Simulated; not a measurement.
# Si24H8O3 slab: relaxing the atoms and phonons

Aim: for Si24H8O3 slab, 2 runs in a chain (relaxing the atoms and phonons).

Computed with an electronic-structure code (DFT PBE, scalar-relativistic, plane waves, PAW, unless a step's input says otherwise).

### 1 Starting point

It takes space group P1 (No. 1, triclinic). The conventional cell has a = 7.681 Å, b = 7.681 Å, c = 24.055 Å, α = 90.00°, β = 90.00°, γ = 120.00°. H (site symmetry 1) has 1 Si at 1.50 Å as nearest neighbours. Around Si (site symmetry 1) lie 1 H at 1.50 Å and 3 O at 1.51 Å. Si (site symmetry 1) has 1 H at 1.50 Å as nearest neighbours. Only part of the 35 independent sites is listed.

Coordinates:

```
CELL_PARAMETERS angstrom
7.68059 0.00000 0.00000
3.84030 6.65159 0.00000
0.00000 0.00000 24.05508
ATOMIC_POSITIONS crystal
H 0.00000 0.00000 0.70900
H 0.00000 0.50000 0.70900
H 0.50000 0.00000 0.70900
H 0.50000 0.50000 0.70900
Si 0.00000 0.00000 0.64664
Si 0.00000 0.50000 0.64664
Si 0.50000 0.00000 0.64664
Si 0.50000 0.50000 0.64664
Si 0.16667 0.16667 0.61406
Si 0.16667 0.66667 0.61406
Si 0.66667 0.16667 0.61406
Si 0.66667 0.66667 0.61406
Si 0.16667 0.16667 0.51629
Si 0.16667 0.66667 0.51629
Si 0.66667 0.16667 0.51629
Si 0.66667 0.66667 0.51629
Si 0.33333 0.33333 0.48371
Si 0.33333 0.83333 0.48371
Si 0.83333 0.33333 0.48371
Si 0.83333 0.83333 0.48371
Si 0.33333 0.33333 0.38594
Si 0.33333 0.83333 0.38594
Si 0.83333 0.33333 0.38594
Si 0.83333 0.83333 0.38594
Si 0.00000 0.00000 0.35336
Si 0.00000 0.50000 0.35336
Si 0.50000 0.00000 0.35336
Si 0.50000 0.50000 0.35336
H 0.00000 0.00000 0.29100
H 0.00000 0.50000 0.29100
H 0.50000 0.00000 0.29100
H 0.50000 0.50000 0.29100
O 0.15229 0.98018 0.60360
O 0.06104 0.78891 0.66509
O 0.87889 0.09647 0.59472
```

### 2 Relaxing the atoms: Si24H8O3 slab, no spin

input.yaml reads:

```yaml
crystal:
  lattice:
    - [7.6805938572, 0.0, 0.0]
    - [3.8402969286, 6.6515893965, 0.0]
    - [0.0, 0.0, 24.0550759519]
  atoms:
    - { symbol: H, position: [0.0, 0.0, 0.7090011267] }
    - { symbol: H, position: [0.0, 0.5, 0.7090011267] }
    - { symbol: H, position: [0.5, 0.0, 0.7090011267] }
    - { symbol: H, position: [0.5, 0.5, 0.7090011267] }
    - { symbol: Si, position: [0.0, 0.0, 0.6466442252] }
    - { symbol: Si, position: [0.0, 0.5, 0.6466442252] }
    - { symbol: Si, position: [0.5, 0.0, 0.6466442252] }
    - { symbol: Si, position: [0.5, 0.5, 0.6466442252] }
    - { symbol: Si, position: [0.1666666667, 0.1666666667, 0.6140566196] }
    - { symbol: Si, position: [0.1666666667, 0.6666666667, 0.6140566196] }
    - { symbol: Si, position: [0.6666666667, 0.1666666667, 0.6140566196] }
    - { symbol: Si, position: [0.6666666667, 0.6666666667, 0.6140566196] }
    - { symbol: Si, position: [0.1666666667, 0.1666666667, 0.5162938028] }
    - { symbol: Si, position: [0.1666666667, 0.6666666667, 0.5162938028] }
    - { symbol: Si, position: [0.6666666667, 0.1666666667, 0.5162938028] }
    - { symbol: Si, position: [0.6666666667, 0.6666666667, 0.5162938028] }
    - { symbol: Si, position: [0.3333333333, 0.3333333333, 0.4837061972] }
    - { symbol: Si, position: [0.3333333333, 0.8333333333, 0.4837061972] }
    - { symbol: Si, position: [0.8333333333, 0.3333333333, 0.4837061972] }
    - { symbol: Si, position: [0.8333333333, 0.8333333333, 0.4837061972] }
    - { symbol: Si, position: [0.3333333333, 0.3333333333, 0.3859433804] }
    - { symbol: Si, position: [0.3333333333, 0.8333333333, 0.3859433804] }
    - { symbol: Si, position: [0.8333333333, 0.3333333333, 0.3859433804] }
    - { symbol: Si, position: [0.8333333333, 0.8333333333, 0.3859433804] }
    - { symbol: Si, position: [0.0, 0.0, 0.3533557748] }
    - { symbol: Si, position: [0.0, 0.5, 0.3533557748] }
    - { symbol: Si, position: [0.5, 0.0, 0.3533557748] }
    - { symbol: Si, position: [0.5, 0.5, 0.3533557748] }
    - { symbol: H, position: [0.0, 0.0, 0.2909988733] }
    - { symbol: H, position: [0.0, 0.5, 0.2909988733] }
    - { symbol: H, position: [0.5, 0.0, 0.2909988733] }
    - { symbol: H, position: [0.5, 0.5, 0.2909988733] }
    - { symbol: O, position: [0.152286706, -0.0198174023, 0.6036045782] }
    - { symbol: O, position: [0.0610407491, -0.2110861355, 0.6650910016] }
    - { symbol: O, position: [-0.1211097836, 0.0964667115, 0.5947202688] }
scf:
  occupations: { method: gaussian, width: 0.02 }
output:
  forces: true
  stress: false
  write_density: true
  write_potential: true
  elf: true
  volumetric_format: npy
hamiltonian:
  xc: pbe
kpoints:
  mp_grid: { grid: [4, 4, 1] }
relax:
  f_tol: 0.002
  constraints: [{ sites: [20, 21, 22, 23, 24, 25, 26, 27, 28, 29, 30, 31] }]
```

Run with:

```
$ dft run input.yaml --threads 4 --pin off --max-ram 10240MiB --backend cpu --events-out ev --progress --plain --runs-dir out
```

The program printed:

```text
Warning: RAYON_NUM_THREADS=4 ignored (pool sized by the plan → 4); use --threads N
Engine: dft, x86_64-unknown-linux-gnu
Pseudopotentials: kind: paw
Pseudopotential: H, paw, valence charge 1, recommended cutoff 420 eV (normal), H.paw
Pseudopotential: Si, paw, valence charge 4, recommended cutoff 420 eV (normal), Si.paw
Pseudopotential: O, paw, valence charge 6, recommended cutoff 420 eV (normal), O.paw
Functional definition: PBE
  parameter kappa = 0.804
  parameter beta = 0.06672455060314922
  exchange = pbe_x(kappa = kappa, mu = beta*pi^2/3)
  correlation = pbe_c(beta = beta)
Crystal: 35 atoms, lattice volume = 1228.929 Å³
Basis set: ecut = 420 eV, 23955 PW (Γ), exchange–correlation on 108×108×324 points (8 copies of the dense FFT grid, shifted against one another)
Bands: 96, of which v1, the nominal top of the filled ones, is band 61 counted from 1 (60 counted from 0)
Symmetry: 1 space group operations
Space group: P1 (ITA 1), of the structure as read, at distance tolerance 1.1e-4 Å
k-points: 10 of 16 (time reversal used)
Non-local potential: H, projectors of the file, l = 0: 2, l = 1: 1
Non-local potential: Si, projectors of the file, l = 0: 2, l = 1: 2, l = 2: 2
Non-local potential: O, projectors of the file, l = 0: 2, l = 1: 2, l = 2: 1
PAW form: soft (Blöchl's): semilocal exchange-correlation on the pseudo side does not see the compensation charge
PAW one-centre angular grid: H, 110 points (default); XC on 64 Gauss nodes
PAW one-centre angular grid: Si, 110 points (default); XC on 64 Gauss nodes
PAW one-centre angular grid: O, 110 points (default); XC on 64 Gauss nodes
Initial density: superposition of atomic densities (neutral atoms: chi_scale 0, normalization atom), corrected by the library's trained network
Initial wavefunctions: pseudopotential atomic-orbital guess
Functional: x = pbe(κ = 0.804, μ = 0.2195149727645171), c = pbe(β = 0.06672455060314922)
SCF iter   1: F=—  HF=-17079.046638 eV  |F-HF|=—  |Δ(HF+E_count)|=         —  Δρ=4.51e-3  dr2=7.96e-1  ethr=1.77e-3  ⟨swp⟩=7.8  Hψ=5428  notcnv=0  defer=167
preconditioner: auto → Resta (q_TF=auto, 1.857 Å⁻¹)  ε∞=2.7  [insulator: Δε(μ)=1.237 eV  Ē_g=8.735 eV  σ=0.020 eV  W_gap=1.00  n_scr=134 (ndim 8)  ℏωp=11.4 eV  f_vac=0.515  D(μ)=0.00/eV (n_scr^D=0)  ε∞_Penn≈2.7  vacuum switching on, ρ_ref=5.5e-3 e/Å³]
SCF iter   2: F=—  HF=-17078.887425 eV  |F-HF|=—  |Δ(HF+E_count)|=   1.59e-1  Δρ=2.15e-3  dr2=1.05e-1  ethr=6.53e-4  ⟨swp⟩=4.0  Hψ=1812  notcnv=0  defer=298
SCF iter   3: F=—  HF=-17078.874540 eV  |F-HF|=—  |Δ(HF+E_count)|=   1.29e-2  Δρ=9.74e-4  dr2=2.31e-2  ethr=8.61e-5  ⟨swp⟩=3.5  Hψ=1113  notcnv=0  defer=298
SCF iter   4: F=—  HF=-17078.873322 eV  |F-HF|=—  |Δ(HF+E_count)|=   1.22e-3  Δρ=4.37e-4  dr2=3.82e-3  ethr=1.89e-5  ⟨swp⟩=2.4  Hψ=966  notcnv=0  defer=298
SCF iter   5: F=—  HF=-17078.873360 eV  |F-HF|=—  |Δ(HF+E_count)|=   3.76e-5  Δρ=1.57e-4  dr2=5.40e-4  ethr=3.13e-6  ⟨swp⟩=2.0  Hψ=1170  notcnv=0  defer=298
SCF iter   6: F=—  HF=-17078.873394 eV  |F-HF|=—  |Δ(HF+E_count)|=   3.34e-5  Δρ=4.92e-5  dr2=3.78e-5  ethr=4.43e-7  ⟨swp⟩=2.0  Hψ=1241  notcnv=0  defer=298
SCF iter   7: F=—  HF=-17078.873226 eV  |F-HF|=—  |Δ(HF+E_count)|=   1.68e-4  Δρ=2.59e-5  dr2=8.85e-6  ethr=3.10e-8  ⟨swp⟩=2.0  Hψ=1560  notcnv=0  defer=298
SCF iter   8: F=—  HF=-17078.873228 eV  |F-HF|=—  |Δ(HF+E_count)|=   2.15e-6  Δρ=8.54e-6  dr2=8.74e-7  ethr=7.26e-9  ⟨swp⟩=2.0  Hψ=1263  notcnv=0  defer=298
SCF iter   9: F=-17078.873228 eV  HF=-17078.873228 eV  |F-HF|=7.55e-8  |Δ(HF+E_count)|=   4.50e-7  Δρ=2.31e-6  dr2=6.03e-8  ethr=8.20e-11  ⟨swp⟩=8.8  Hψ=6650  notcnv=0
SCF 1 converged in 9 iterations: F = -17078.873228 eV  dr2 = 6.03e-8
relax step   1: F+E_penalty+E_count = -17078.87322819 eV  Δ(F+E_penalty+E_count) = +0.000e0 eV  max|allowed force component| = 9.640e0 eV/Å  Δτ_max = 0.0000 Å  (9 SCF iters, dr2 threshold 1.00e-7 eV, accepted)
[... from here on, the SCF cycles and remarks between the steps are left out, and one step in 2 is shown ...]
relax step   2: F+E_penalty+E_count = -17084.41893224 eV  Δ(F+E_penalty+E_count) = -5.546e0 eV  max|allowed force component| = 4.769e0 eV/Å  Δτ_max = 0.1977 Å  (6 SCF iters, dr2 threshold 1.00e-4 eV, accepted)
relax step   4: F+E_penalty+E_count = -17087.94064963 eV  Δ(F+E_penalty+E_count) = -9.977e-1 eV  max|allowed force component| = 1.184e0 eV/Å  Δτ_max = 0.1948 Å  (6 SCF iters, dr2 threshold 1.00e-4 eV, accepted)
relax step   6: F+E_penalty+E_count = -17088.88529933 eV  Δ(F+E_penalty+E_count) = -3.816e-1 eV  max|allowed force component| = 5.590e-1 eV/Å  Δτ_max = 0.1948 Å  (6 SCF iters, dr2 threshold 1.00e-4 eV, accepted)
relax step   8: F+E_penalty+E_count = -17089.29608127 eV  Δ(F+E_penalty+E_count) = -1.664e-1 eV  max|allowed force component| = 4.039e-1 eV/Å  Δτ_max = 0.2000 Å  (6 SCF iters, dr2 threshold 8.18e-5 eV, accepted)
relax step  10: F+E_penalty+E_count = -17089.47682701 eV  Δ(F+E_penalty+E_count) = -6.767e-2 eV  max|allowed force component| = 2.200e-1 eV/Å  Δτ_max = 0.2000 Å  (6 SCF iters, dr2 threshold 8.01e-5 eV, accepted)
relax step  12: F+E_penalty+E_count = -17089.52440455 eV  Δ(F+E_penalty+E_count) = -1.080e-2 eV  max|allowed force component| = 1.776e-1 eV/Å  Δτ_max = 0.1564 Å  (8 SCF iters, dr2 threshold 5.34e-7 eV, accepted)
relax step  14: F+E_penalty+E_count = -17089.53185101 eV  Δ(F+E_penalty+E_count) = -7.446e-3 eV  max|allowed force component| = 1.139e-1 eV/Å  Δτ_max = 0.0966 Å  (9 SCF iters, dr2 threshold 1.00e-7 eV, accepted)
relax step  16: F+E_penalty+E_count = -17089.53699939 eV  Δ(F+E_penalty+E_count) = -2.010e-3 eV  max|allowed force component| = 2.283e-1 eV/Å  Δτ_max = 0.0643 Å  (5 SCF iters, dr2 threshold 9.56e-6 eV, accepted)
relax step  18: F+E_penalty+E_count = -17089.54622758 eV  Δ(F+E_penalty+E_count) = -6.112e-3 eV  max|allowed force component| = 3.384e-1 eV/Å  Δτ_max = 0.1660 Å  (6 SCF iters, dr2 threshold 5.38e-5 eV, accepted)
relax step  20: F+E_penalty+E_count = -17089.55465527 eV  Δ(F+E_penalty+E_count) = -7.846e-3 eV  max|allowed force component| = 1.983e-1 eV/Å  Δτ_max = 0.0857 Å  (6 SCF iters, dr2 threshold 1.00e-4 eV, accepted)
relax step  22: F+E_penalty+E_count = -17089.55762087 eV  Δ(F+E_penalty+E_count) = -5.981e-4 eV  max|allowed force component| = 1.569e-2 eV/Å  Δτ_max = 0.0230 Å  (7 SCF iters, dr2 threshold 2.66e-7 eV, accepted)
relax step  24: F+E_penalty+E_count = -17089.55777121 eV  Δ(F+E_penalty+E_count) = -1.376e-5 eV  max|allowed force component| = 7.484e-4 eV/Å  Δτ_max = 0.0042 Å  (7 SCF iters, accepted)
relax step  25: F+E_penalty+E_count = -17089.55777465 eV  Δ(F+E_penalty+E_count) = -3.444e-6 eV  max|allowed force component| = 7.841e-4 eV/Å  Δτ_max = 0.0038 Å  (7 SCF iters, accepted)
NSCF: frozen V_eff on 10 k-points
[... 1 line left out ...]
WARN: The output density's exchange-correlation potential varies sharply where the density is thin. Do not read a vacuum level from v_tot or v_xc, or from such a field of the output density. On a cell that repeats whose density bears no net charge and no dipole along the vacuum's axis use v_es (v_loc + v_h of the components); under efield.dipole_correction with no amplitude use v_es + v_field, which holds any external_charges[].barrier, or the levels of the report's work_function block, which leave it out; under a non-zero efield.amplitude the vacuum is tilted and has no level; on a cell that repeats and bears such a dipole with no correction it is tilted too, and efield.dipole_correction with no amplitude gives each side of its ramp a level where efield: is served; in a cell that repeats whose density bears a net charge (total_charge, or a fill off its count) it is curved and has none; of a slab under crystal.periodic whose density bears no net charge use v_es, which has a level on each side, short of where the two are joined; of another it falls or rises all the way out and has none; of a slab beside external_charges read slab_vacuum_level instead, which it has where they leave it neutral. The grid or the basis barely resolves most such structure, and the values can differ between equally converged runs; as a rule a tighter scf.convergence.dr2_threshold does not remove it. Where the density itself ripples (under the LDA too) a higher basis.ecutwfc lessens it. The files hold the spikes' plane waves up to the density's cutoff. Files: v_tot_of_output_density and the like, and their columns of v_z.tsv (output.write_potential); v_xc_of_output_density and the like, and their columns of v_comp_z.tsv (output.write_potential_components). Measured: with its Gaussian average of σ = 0.25 Å subtracted twice, the exchange-correlation potential is over 0.1 eV at 768 of the grid points where the equally averaged density (valence and model cores) is under 1e-3 e/Å³, and 0.268 eV at the most among them, at an averaged density of 9.6e-4 e/Å³. The input density's (outcome.potential() and, of a run that writes arrays, v_tot and v_xc) is over 0.1 eV, so measured, at 773 points of its own thin density, 0.268 eV at the most. See output.write_potential in the manual, Limitations
SCF converged after 7 iterations
Free energy (F): -17089.557775 eV
Harris-Foulkes:  -17089.557775 eV  (|F-HF|=1.02e-9)
Internal energy: -17089.557775 eV  (E = F + TS)
E sigma→0 (E₀):  -17089.557775 eV
Fermi energy:    0.336467 eV
--- Per-component energies (eV) ---
  E_band       = -726.191364
  E_kinetic    = 1620.536535
  E_local      = -36227.983565  (includes V_loc(G=0)·N_el)
  E_nonlocal   = 779.716492
  E_hartree    = 17387.799996
  E_xc         = -1619.511324
  E_vxc        = -1498.962319  (∫ρ·V_xc dr)
  E_paw        = -12788.299611  (= ΣΔE_a)
  E_vpaw       = -175.098164  (= ΣTr[D̂ρ^β])
  E_aug_tail   = -0.002144  (compensation charges beyond the density's cutoff)
  E_ewald      = 13758.185847
  E_smearing   = -0.000000  (= −TS)
  E_closure    = -0.000000  (closes the sum)
  Σ components = -17089.557775   (vs F -17089.557775, Δ=0.00e0)
--- Forces (eV/Å), atoms counted from 1 ---
  atom   1  H      0.00004082    -0.00002688    -0.00037888
  atom   2  H     -0.00007070     0.00006601    -0.00005700
  atom   3  H      0.00026238    -0.00021408    -0.00007251
  atom   4  H      0.00021270    -0.00027690    -0.00020531
  atom   5  Si    -0.00015072    -0.00043589    -0.00044503
  atom   6  Si    -0.00070002    -0.00028446     0.00005538
  atom   7  Si    -0.00005850    -0.00013535     0.00000121
  atom   8  Si     0.00000659     0.00022549    -0.00013915
  atom   9  Si     0.00023227     0.00035164    -0.00066702
  atom  10  Si     0.00027782     0.00013774    -0.00052941
  atom  11  Si    -0.00016822    -0.00005912     0.00010846
  atom  12  Si     0.00009446    -0.00007230     0.00078412
  atom  13  Si    -0.00031279    -0.00033679     0.00018403
  atom  14  Si    -0.00025024     0.00018282     0.00017540
  atom  15  Si     0.00025694    -0.00009277     0.00016763
  atom  16  Si    -0.00010288    -0.00014044    -0.00006139
  atom  17  Si    -0.00002606     0.00012965     0.00018541
  atom  18  Si     0.00014147     0.00014928     0.00007407
  atom  19  Si     0.00000724     0.00005790    -0.00002244
  atom  20  Si     0.00006555    -0.00009415    -0.00000891
  atom  21  Si    -0.00010428     0.00011315     0.16959095
  atom  22  Si    -0.10673809    -0.09395379    -0.18065856
  atom  23  Si     0.13494171    -0.04536772    -0.18062884
  atom  24  Si    -0.02793783     0.13952218    -0.18062813
  atom  25  Si    -0.00002471    -0.00002593     0.11596189
  atom  26  Si    -0.06364351    -0.02698384     0.17770061
  atom  27  Si     0.05512473    -0.04166800     0.17780083
  atom  28  Si     0.00849581     0.06857658     0.17781422
  atom  29  H      0.00001935     0.00002594    -0.07274559
  atom  30  H      0.03734017     0.02295961    -0.06821909
  atom  31  H     -0.03849855     0.02088926    -0.06820643
  atom  32  H      0.00118517    -0.04378528    -0.06820523
  atom  33  O     -0.00032891     0.00018158     0.00043320
  atom  34  O      0.00015057     0.00015961     0.00042199
  atom  35  O      0.00026373     0.00023435     0.00039754
  max |Σ_I F_I| component: 2.20e-5 eV/Å
--- Band table (eV; the first three rows and the last of 10) ---
[... 4 lines left out ...]
--- Relaxed structure (25 steps of the walk, 24 accepted, 0 SCFs on fresh bases) ---
  F+E_penalty+E_count = -17089.55777465 eV   max|allowed force component| = 7.841e-4 eV/Å
  atoms:
    - { symbol: H, position: [-5.435155086292363e-5, 7.264713578697259e-5, 0.7489864763161203] }
    - { symbol: H, position: [-0.002414463760475105, 0.46276343771749495, 0.707749742411912] }
    - { symbol: H, position: [0.5396556425605321, -0.002386190537453151, 0.7077477448400967] }
    - { symbol: H, position: [0.4627412942567691, 0.5397090989393339, 0.7077525486878413] }
    - { symbol: Si, position: [-9.140057673313298e-6, 3.512814941498588e-5, 0.6876128640895405] }
    - { symbol: Si, position: [-0.004487671242827451, 0.450817221552035, 0.6453365853193747] }
    - { symbol: Si, position: [0.5537152828789346, -0.004486882915934709, 0.6453352613271567] }
    - { symbol: Si, position: [0.4508055508358204, 0.5537269885335057, 0.6453391289029722] }
    - { symbol: Si, position: [0.2235342252972836, 0.1330896298658089, 0.6163375565440983] }
    - { symbol: Si, position: [0.13308883521318526, 0.6434141209914008, 0.6163375870447493] }
    - { symbol: Si, position: [0.6433849775426965, 0.2235518788108752, 0.61632795888274] }
    - { symbol: Si, position: [0.6666767365092333, 0.6666821899457227, 0.6128694129780855] }
    - { symbol: Si, position: [0.17623251836696407, 0.15292565567320246, 0.518080191890494] }
    - { symbol: Si, position: [0.15292129866491816, 0.6708600211396005, 0.5180795308806823] }
    - { symbol: Si, position: [0.6708418331972031, 0.1762488838483381, 0.5180741390962692] }
    - { symbol: Si, position: [0.6666679996471034, 0.6666801741895702, 0.5155708360531452] }
    - { symbol: Si, position: [0.3333269161098937, 0.3333435635970543, 0.48574633781779053] }
    - { symbol: Si, position: [0.33284402257433926, 0.8246504097156834, 0.4835834070028923] }
    - { symbol: Si, position: [0.8425156378096479, 0.33285446224753196, 0.48358350450238297] }
    - { symbol: Si, position: [0.8246446415841466, 0.8425252538206975, 0.4835835535840567] }
    - { symbol: Si, position: [0.33333333330000003, 0.3333333332999999, 0.3859433804] }
    - { symbol: Si, position: [0.33333333330000003, 0.8333333332999999, 0.3859433804] }
    - { symbol: Si, position: [0.8333333333, 0.3333333332999999, 0.3859433804] }
    - { symbol: Si, position: [0.8333333333, 0.8333333332999999, 0.3859433804] }
    - { symbol: Si, position: [0.0, 0.0, 0.35335577479999997] }
    - { symbol: Si, position: [2.7755575615628914e-17, 0.49999999999999994, 0.35335577479999997] }
    - { symbol: Si, position: [0.5, 0.0, 0.35335577479999997] }
    - { symbol: Si, position: [0.4999999999999999, 0.49999999999999994, 0.35335577479999997] }
    - { symbol: H, position: [0.0, 0.0, 0.2909988733] }
    - { symbol: H, position: [2.7755575615628914e-17, 0.49999999999999994, 0.2909988733] }
    - { symbol: H, position: [0.5, 0.0, 0.2909988733] }
    - { symbol: H, position: [0.4999999999999999, 0.49999999999999994, 0.2909988733] }
    - { symbol: O, position: [0.20798358433022748, -0.031909504309990656, 0.660446131544099] }
    - { symbol: O, position: [-0.03192386627740641, -0.17602435050232265, 0.6604409306448233] }
    - { symbol: O, position: [-0.17603259925324125, 0.2079898939635151, 0.6604241380781308] }
```

Wall time 4.3 min (4 threads of AMD EPYC 9R45 (Zen 5), shared host); peak memory 3.1 GiB.

The steps of the relaxation:

| step | energy from step 1 (eV/cell) | largest force component (eV/Å) |
| --- | --- | --- |
| 1 | 0.0000 | 9.6399 |
| 2 | -5.5457 | 4.7690 |
| 3 | -8.0697 | 1.7888 |
| 4 | -9.0674 | 1.1844 |
| 5 | -9.6305 | 0.8366 |
| 6 | -10.0121 | 0.5590 |
| 7 | -10.2565 | 0.4281 |
| 8 | -10.4229 | 0.4039 |
| 9 | -10.5359 | 0.3381 |
| 10 | -10.6036 | 0.2200 |
| 11 | -10.6404 | 0.0713 |
| 12 | -10.6512 | 0.1776 |
| 13 | -10.6503 | 0.3562 |
| 14 | -10.6586 | 0.1139 |
| 15 | -10.6618 | 0.1525 |
| 16 | -10.6638 | 0.2283 |
| 17 | -10.6669 | 0.2319 |
| 18 | -10.6730 | 0.3384 |
| 19 | -10.6736 | 0.3650 |
| 20 | -10.6814 | 0.1983 |
| 21 | -10.6838 | 0.0569 |
| 22 | -10.6844 | 0.0157 |
| 23 | -10.6845 | 0.0031 |
| 24 | -10.6845 | 0.0007 |
| 25 | -10.6845 | 0.0008 |

Step 1 is the start. Step 13 was tried and not accepted.

Atoms 21, 22, 23, 24, 25, 26, 27, 28, 29, 30, 31, 32 (counted from 1; the input counts from 0) are held at their places.

Density in a lattice plane of the grid's cell (edges 7.68 and 24.06 Å, at 0.000 of the third edge), which holds H and Si.

Ten even steps from ' ' (0.00 e/Å³) to '@' (2.57 e/Å³):
```
                
                
                
                
##              
  ..    --..    
  ##@@..  ..    
                
                
    ::      ::  
                
                
  ..  ..  ..  ..
**      ++      
                
                
                
                
                
                
```
Columns run along the first of these edges and rows up along the second, over one cell in 8 and 20 even steps from the bottom left corner. Atoms in the plane (fractional): H at (1.00, 0.75), H at (0.54, 0.71), Si at (1.00, 0.69), Si at (0.55, 0.65), Si at (0.00, 0.35), Si at (0.50, 0.35), H at (0.00, 0.29), H at (0.50, 0.29).

ELF in the same plane.

Ten even steps from ' ' (0.00) to '@' (1.00):
```
                
                
..              
@@@@    ..    %%
@@@@    @@%%  @@
====++  @@@@  ..
..####--::==::..
  ..--**++++--  
  ::++::  ..==..
  ++@@++  ++@@++
  ..==..  ..++..
--++==**==++==++
==##==##--##==##
@@##  ##@@**  ##
@@##  ##@@##  ##
::      ::      
                
                
                
                
```
Columns run along the first of these edges and rows up along the second, over one cell in 8 and 20 even steps from the bottom left corner. Atoms in the plane (fractional): H at (1.00, 0.75), H at (0.54, 0.71), Si at (1.00, 0.69), Si at (0.55, 0.65), Si at (0.00, 0.35), Si at (0.50, 0.35), H at (0.00, 0.29), H at (0.50, 0.29).

Both are smooth fields of the valence electrons: close to the nuclei they are not physical.

Maxima of ELF outside the ion cores: 1.00 beside H, off the lines to its neighbours, 1.1 Å from H; 1.00 at H; 0.97 on the Si–Si line, 1.1 Å from Si.

(Continued in part 2 of 2.)
